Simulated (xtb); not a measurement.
**C2H5GeO2S (SMILES [SH][Ge]1[O]CC[O]1) at GFN2-xTB**

We compute ionisation and attachment energies of C2H5GeO2S. 

Program for the calculation: xtb 6.7.1 later snapshot.

5 further runs of the same task are left out: 5 set aside as unsound or not needed.

### 1 The structure to begin with

C2H5GeO2S: 11 atoms, total charge 0, spin state doublet. SMILES: `[SH][Ge]1[O]CC[O]1`. Geometry: optimised at GFN2-xTB. This is one conformer, not always the lowest.

Bond lengths: S1–Ge2 2.366 Å, Ge2–O3 1.844 Å, O3–C4 1.392 Å, C4–C5 1.552 Å, Ge2–O6 1.848 Å, C5–O6 1.394 Å, S1–H7 1.329 Å, C4–H8 1.094 Å, C4–H9 1.097 Å, C5–H10 1.096 Å, C5–H11 1.094 Å. Some angles: S1–Ge2–O3 109.4°, S1–Ge2–O6 105.5°, O3–Ge2–O6 88.7°, Ge2–O3–C4 112.0°, O3–C4–C5 109.9°, C4–C5–O6 109.8°, Ge2–O6–C5 112.6°, Ge2–S1–H7 90.0°, O3–C4–H8 108.3°, O3–C4–H9 109.8°.

### 2 Charged excitations at GFN2-xTB

Contents of coord:

```
$coord
     -2.140247116967      5.627169762127     -0.792399958578  s
      1.079789507611      2.944684630959      0.765641436653  ge
     -0.337750750254      0.486642271614      2.788479869498  o
      0.067141969208     -1.930506414395      1.833695745031  c
      0.494862580256     -1.799623983004     -1.064709493137  c
      1.558853977465      0.524247821494     -1.705610108303  o
     -1.263603167754      5.321298691595     -3.125058989555  h
     -1.608648260849     -3.072921445776      2.230462642157  h
      1.710221040048     -2.787535006435      2.761570169483  h
     -1.326417664136     -1.997421616468     -2.030529618172  h
      1.765816782634     -3.316072506232     -1.661579489600  h
$end
```

The run is started by

```
$ xtb coord --acc 0.001 --gfn2 --vipea --chrg 0 -u 1 | tee xtb.out
```

Standard output:

```text
* xtb version 6.7.1
[...]
          :  # basis functions                  41          :
[...]
          :  # electrons                        35          :
[...]
          :  Hamiltonian                  GFN2-xTB          :
[...]
          :  net charge                          0          :
          :  unpaired electrons                  1          :
[...]
   *** convergence criteria satisfied after 22 iterations ***
[...]
         ::                     SUMMARY                     ::
         :::::::::::::::::::::::::::::::::::::::::::::::::::::
         :: total energy             -20.194970194212 Eh    ::
         :: gradient norm              0.000041146481 Eh/a0 ::
         :: HOMO-LUMO gap              5.294360489140 eV    ::
         ::.................................................::
         :: SCC energy               -20.302496953531 Eh    ::
         :: -> isotropic ES            0.029412371315 Eh    ::
         :: -> anisotropic ES         -0.001883507578 Eh    ::
         :: -> anisotropic XC          0.002418457145 Eh    ::
         :: -> dispersion             -0.008123414154 Eh    ::
         :: repulsion energy           0.107526759318 Eh    ::
         :: add. restraining           0.000000000000 Eh    ::
         :: total charge               0.000000000000 e     ::
         :::::::::::::::::::::::::::::::::::::::::::::::::::::
[...]
        18        2.0000           -0.1735343              -4.7221 (HOMO)
        19                          0.0122133               0.3323 (LUMO)
[...]
     #   Z          covCN         q      C6AA      α(0)
     1  16          1.781    -0.620   169.617    21.921
     2  32          2.654     0.350   212.987    28.484
     3   8          1.622    -0.478    22.436     6.393
     4   6          3.806     0.115    18.698     6.156
     5   6          3.794     0.116    18.697     6.158
     6   8          1.621    -0.486    22.605     6.417
     7   1          0.923     0.132     1.522     1.929
     8   1          0.924    -0.030     3.636     2.982
     9   1          0.924    -0.037     3.793     3.046
    10   1          0.924    -0.024     3.507     2.929
    11   1          0.924    -0.038     3.801     3.049
[...]
molecular dipole:
                 x           y           z       tot (Debye)
 q only:        0.957      -2.308      -0.127
   full:        0.842      -3.722      -0.258       9.722
molecular quadrupole (traceless):
[...]
          | TOTAL ENERGY              -20.475942633947 Eh   |
          | GRADIENT NORM               0.057356505422 Eh/α |
          | HOMO-LUMO GAP               5.054451126256 eV   |
           -------------------------------------------------
[...]
```

Standard error:

```text
normal termination of xtb
```

Run time: 0.054 s. Hardware: 1 thread of Arm Neoverse V1, shared host.

### 3 Summary of results

At GFN2-xTB:

| quantity | value |
| --- | --- |
| total energy | -20.19497 Eh |
| dispersion energy | -21.33 kJ/mol |
| vertical ionisation energy (program's own) | 8.41 eV |
| vertical electron affinity (program's own) | 2.80 eV |
